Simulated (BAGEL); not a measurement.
**triplet CuNH4S: levels of theory compared**

Aim: a comparison of 3 runs (ROHF/6-31G*, ROHF/cc-pVDZ, UHF/cc-pVDZ) of triplet CuNH4S. 

Program for the calculation: BAGEL 1.2.2.

## 1. The system as given

CuNH4S has 7 atoms, charge 0, and is taken as a triplet. As SMILES of the parent species, `[NH3]->[Cu][SH]`. The shape comes from GFN2-xTB, which is rough for such elements, and wasn't checked as a minimum. This is one conformer, not always the lowest. That shape belongs to the parent species and isn't relaxed for this state.

Bond lengths: Cu1–N2 1.922 Å, Cu1–S6 2.154 Å, N2–H3 1.016 Å, N2–H4 1.017 Å, N2–H5 1.017 Å, S6–H7 1.322 Å. Angles: N2–Cu1–S6 176.3°, Cu1–N2–H3 108.4°, Cu1–N2–H4 109.9°, Cu1–N2–H5 110.0°, Cu1–S6–H7 96.6°, H3–N2–H4 109.5°, H3–N2–H5 109.4°, H4–N2–H5 109.6°.

## 2. The energy at ROHF/6-31G(d) (density fitting with qzvpp-jkfit, spherical functions) (run 1)

Contents of hf.json:

```json
{ "bagel": [

{
  "title": "molecule",
  "basis": "6-31gs.json",
  "df_basis": "qzvpp-jkfit",
  "angstrom": "true",
  "geometry": [
    { "atom": "Cu", "xyz": [    0.124220,    0.057130,   -0.597190 ] },
    { "atom": "N", "xyz": [    0.150950,    0.051870,    1.324490 ] },
    { "atom": "H", "xyz": [    1.020680,    0.476340,    1.635230 ] },
    { "atom": "H", "xyz": [    0.098490,   -0.903470,    1.668650 ] },
    { "atom": "H", "xyz": [   -0.634620,    0.587300,    1.685380 ] },
    { "atom": "S", "xyz": [    0.223510,    0.112160,   -2.748300 ] },
    { "atom": "H", "xyz": [   -0.983220,   -0.381330,   -2.968250 ] }
  ]
},
{ "title": "rohf", "nopen": 2 },
{ "title": "print", "file": "orbitals.molden", "orbitals": "true" }

]}
```

The basis set 6-31G* is read from a file made from the Basis Set Exchange's data (not shown).

On the command line:

```
$ BAGEL_NUM_THREADS=1 BAGEL hf.json > hf.out
```

The program printed:

```text
* using 1 threads per process

  ===============================================================
  ===============================================================

  *** Geometry ***

  { "atom" : "Cu", "xyz" : [      0.234742,      0.107960,     -1.128526 ] },
  { "atom" : "N", "xyz" : [      0.285254,      0.098020,      2.502923 ] },
  { "atom" : "H", "xyz" : [      1.928806,      0.900152,      3.090137 ] },
  { "atom" : "H", "xyz" : [      0.186119,     -1.707311,      3.153291 ] },
  { "atom" : "H", "xyz" : [     -1.199258,      1.109836,      3.184907 ] },
  { "atom" : "S", "xyz" : [      0.422373,      0.211952,     -5.193534 ] },
  { "atom" : "H", "xyz" : [     -1.858017,     -0.720609,     -5.609180 ] },

  Number of auxiliary basis functions:      541

  Since a DF basis is specified, we compute 2- and 3-index integrals:
    o Being stored without compression. Storage requirement is 0.024 GB

  Number of basis functions:       74
  Number of electrons      :       56

    * METHOD: MOLECULE                             0.34

  *** Open-shell HF ***

  === Nuclear Repulsion ===
   234.0348012858

      * DIIS with orbital gradients will be used.

  === ROHF iteration (6-31gs.json) ===
      0      -2092.24161522          0.07215154           0.17
      1      -2075.37241415          0.30566913           0.17
      2      -2070.56930722          0.29527154           0.17
      3      -2091.18327823          0.09362129           0.17
      4      -2090.00715203          0.10897405           0.16
      5      -2092.58289650          0.03756343           0.17
      6      -2092.72663428          0.02149758           0.17
      7      -2092.78945966          0.00766467           0.17
      8      -2092.79601876          0.00143164           0.17
      9      -2092.79705830          0.00075214           0.17
[... 35 lines of this table left out ...]
     45      -2092.80120668          0.00000002           0.16
     46      -2092.80120668          0.00000002           0.16
     47      -2092.80120668          0.00000001           0.16
     48      -2092.80120668          0.00000001           0.17
    * SCF iteration converged.

    * S^2 (ROHF) is 2.0000

    * Permanent dipole moment:
           (   -1.481826,    -0.585166,    -0.473067) a.u.

    * METHOD: ROHF                                 8.36

    * METHOD: PRINT                                0.02

  ===============================================================
```

Wall time 9 s (1 thread of Arm Neoverse V1, shared host); peak memory 0.12 GiB.

## 3. The energy at ROHF/cc-pVDZ (density fitting with qzvpp-jkfit) (run 2)

Contents of input.json:

```json
{ "bagel": [

{
  "title": "molecule",
  "basis": "cc-pvdz.json",
  "df_basis": "qzvpp-jkfit",
  "angstrom": "true",
  "geometry": [
    { "atom": "Cu", "xyz": [       0.124220,       0.057130,      -0.597190 ] },
    { "atom": "N", "xyz": [       0.150950,       0.051870,       1.324490 ] },
    { "atom": "H", "xyz": [       1.020680,       0.476340,       1.635230 ] },
    { "atom": "H", "xyz": [       0.098490,      -0.903470,       1.668650 ] },
    { "atom": "H", "xyz": [      -0.634620,       0.587300,       1.685380 ] },
    { "atom": "S", "xyz": [       0.223510,       0.112160,      -2.748300 ] },
    { "atom": "H", "xyz": [      -0.983220,      -0.381330,      -2.968250 ] }
  ]
},

{
  "title": "rohf",
  "nopen": 2
},

{
  "title": "print",
  "file": "orbitals.molden",
  "orbitals": "true"
}

]}
```

The basis set cc-pVDZ is read from a file made from the Basis Set Exchange's data (not shown).

On the command line:

```
$ BAGEL_NUM_THREADS=1 BAGEL input.json > input.out
```

The program printed:

```text
* using 1 threads per process

  ===============================================================
  ===============================================================

  *** Geometry ***

  { "atom" : "Cu", "xyz" : [      0.234742,      0.107960,     -1.128526 ] },
  { "atom" : "N", "xyz" : [      0.285254,      0.098020,      2.502923 ] },
  { "atom" : "H", "xyz" : [      1.928806,      0.900152,      3.090137 ] },
  { "atom" : "H", "xyz" : [      0.186119,     -1.707311,      3.153291 ] },
  { "atom" : "H", "xyz" : [     -1.199258,      1.109836,      3.184907 ] },
  { "atom" : "S", "xyz" : [      0.422373,      0.211952,     -5.193534 ] },
  { "atom" : "H", "xyz" : [     -1.858017,     -0.720609,     -5.609180 ] },

  Number of auxiliary basis functions:      541

  Since a DF basis is specified, we compute 2- and 3-index integrals:
    o Being stored without compression. Storage requirement is 0.039 GB

  Number of basis functions:       95
  Number of electrons      :       56

    * METHOD: MOLECULE                             0.42

  *** Open-shell HF ***

  === Nuclear Repulsion ===
   234.0348012858

      * DIIS with orbital gradients will be used.

  === ROHF iteration (cc-pvdz.json) ===
      0      -2092.30530664          0.08408378           0.22
      1      -2064.67300882          0.30180092           0.22
      2      -2021.21678193          0.45767609           0.22
      3      -2087.26409399          0.18621159           0.23
      4      -2092.12518024          0.08307166           0.22
      5      -2092.72305911          0.06118407           0.21
      6      -2093.09422519          0.02976830           0.21
      7      -2093.18985541          0.00940347           0.21
      8      -2093.19888936          0.00175066           0.22
      9      -2093.19979171          0.00081582           0.23
[... 20 lines of this table left out ...]
     30      -2093.20059761          0.00000004           0.22
     31      -2093.20059760          0.00000002           0.22
     32      -2093.20059760          0.00000001           0.22
     33      -2093.20059760          0.00000001           0.22
    * SCF iteration converged.

    * S^2 (ROHF) is 2.0000

    * Permanent dipole moment:
           (   -0.849623,    -0.335828,    -0.066113) a.u.

    * METHOD: ROHF                                 7.75

    * METHOD: PRINT                                0.02

  ===============================================================
```

Wall time 8.4 s (1 thread of Arm Neoverse V1, shared host); peak memory 0.15 GiB.

## 4. A single-point energy at UHF/cc-pVDZ (density fitting with qzvpp-jkfit) (run 3)

Contents of hf.json:

```json
{ "bagel": [

{
  "title": "molecule",
  "basis": "cc-pvdz.json",
  "df_basis": "qzvpp-jkfit",
  "angstrom": true,
  "geometry": [
    { "atom": "Cu", "xyz": [       0.124220,       0.057130,      -0.597190 ] },
    { "atom": "N", "xyz": [       0.150950,       0.051870,       1.324490 ] },
    { "atom": "H", "xyz": [       1.020680,       0.476340,       1.635230 ] },
    { "atom": "H", "xyz": [       0.098490,      -0.903470,       1.668650 ] },
    { "atom": "H", "xyz": [      -0.634620,       0.587300,       1.685380 ] },
    { "atom": "S", "xyz": [       0.223510,       0.112160,      -2.748300 ] },
    { "atom": "H", "xyz": [      -0.983220,      -0.381330,      -2.968250 ] }
  ]
},

{ "title": "uhf", "nopen": 2 },

{ "title": "print", "file": "orbitals.molden", "orbitals": true }

]}
```

The basis set cc-pVDZ is read from a file made from the Basis Set Exchange's data (not shown).

On the command line:

```
$ BAGEL_NUM_THREADS=1 BAGEL hf.json > hf.out
```

The program printed:

```text
* using 1 threads per process

  ===============================================================
  ===============================================================

  *** Geometry ***

  { "atom" : "Cu", "xyz" : [      0.234742,      0.107960,     -1.128526 ] },
  { "atom" : "N", "xyz" : [      0.285254,      0.098020,      2.502923 ] },
  { "atom" : "H", "xyz" : [      1.928806,      0.900152,      3.090137 ] },
  { "atom" : "H", "xyz" : [      0.186119,     -1.707311,      3.153291 ] },
  { "atom" : "H", "xyz" : [     -1.199258,      1.109836,      3.184907 ] },
  { "atom" : "S", "xyz" : [      0.422373,      0.211952,     -5.193534 ] },
  { "atom" : "H", "xyz" : [     -1.858017,     -0.720609,     -5.609180 ] },

  Number of auxiliary basis functions:      541

  Since a DF basis is specified, we compute 2- and 3-index integrals:
    o Being stored without compression. Storage requirement is 0.039 GB

  Number of basis functions:       95
  Number of electrons      :       56

    * METHOD: MOLECULE                             0.41

  *** Open-shell HF ***

  === Nuclear Repulsion ===
   234.0348012858

      * DIIS with orbital gradients will be used.

  === UHF iteration (cc-pvdz.json) ===
      0      -2092.30530664          0.08408378           0.22
      1      -2064.68914396          0.30201956           0.21
      2      -2021.39826135          0.43906733           0.21
      3      -2088.61853156          0.16870500           0.22
      4      -2092.30559845          0.07576345           0.21
      5      -2092.75884361          0.05986127           0.23
      6      -2093.13881208          0.02349594           0.22
      7      -2093.19969513          0.00622468           0.23
      8      -2093.20434351          0.00146559           0.22
      9      -2093.20520062          0.00077456           0.22
[... 22 lines of this table left out ...]
     32      -2093.20603509          0.00000001           0.22
     33      -2093.20603509          0.00000001           0.22
     34      -2093.20603509          0.00000001           0.22
     35      -2093.20603509          0.00000001           0.22
    * SCF iteration converged.

    * S^2 (UHF) is 2.0166

    * Permanent dipole moment:
           (   -0.791432,    -0.311272,    -0.067568) a.u.

    * METHOD: UHF                                  8.26

    * METHOD: PRINT                                0.02

  ===============================================================
```

It took 9 s on 1 thread of Arm Neoverse V1, shared host; peak memory 0.15 GiB.

## 5. All runs side by side

```
run                                                                level   energy (Eh)  dipole moment (D)   ⟨S²⟩  wall time
  1  ROHF/6-31G* (density fitting with qzvpp-jkfit, spherical functions)  -2092.801207               4.22  2.000        9 s
  2                      ROHF/cc-pVDZ (density fitting with qzvpp-jkfit)  -2093.200598               2.33  2.000      8.4 s
  3                       UHF/cc-pVDZ (density fitting with qzvpp-jkfit)  -2093.206035               2.17  2.017        9 s
```

## 6. Results

| quantity | value |
| --- | --- |
| run 3: total energy | -2093.20604 Eh |
| run 3: dipole moment | 2.17 D |
| run 3: ⟨S²⟩ | 2.017 |

The dipole moment runs from 2.17 D (UHF/cc-pVDZ) to 4.22 D (ROHF/6-31G*). The two ends differ in method and basis. All runs together took 26 s, the longest 9 s.
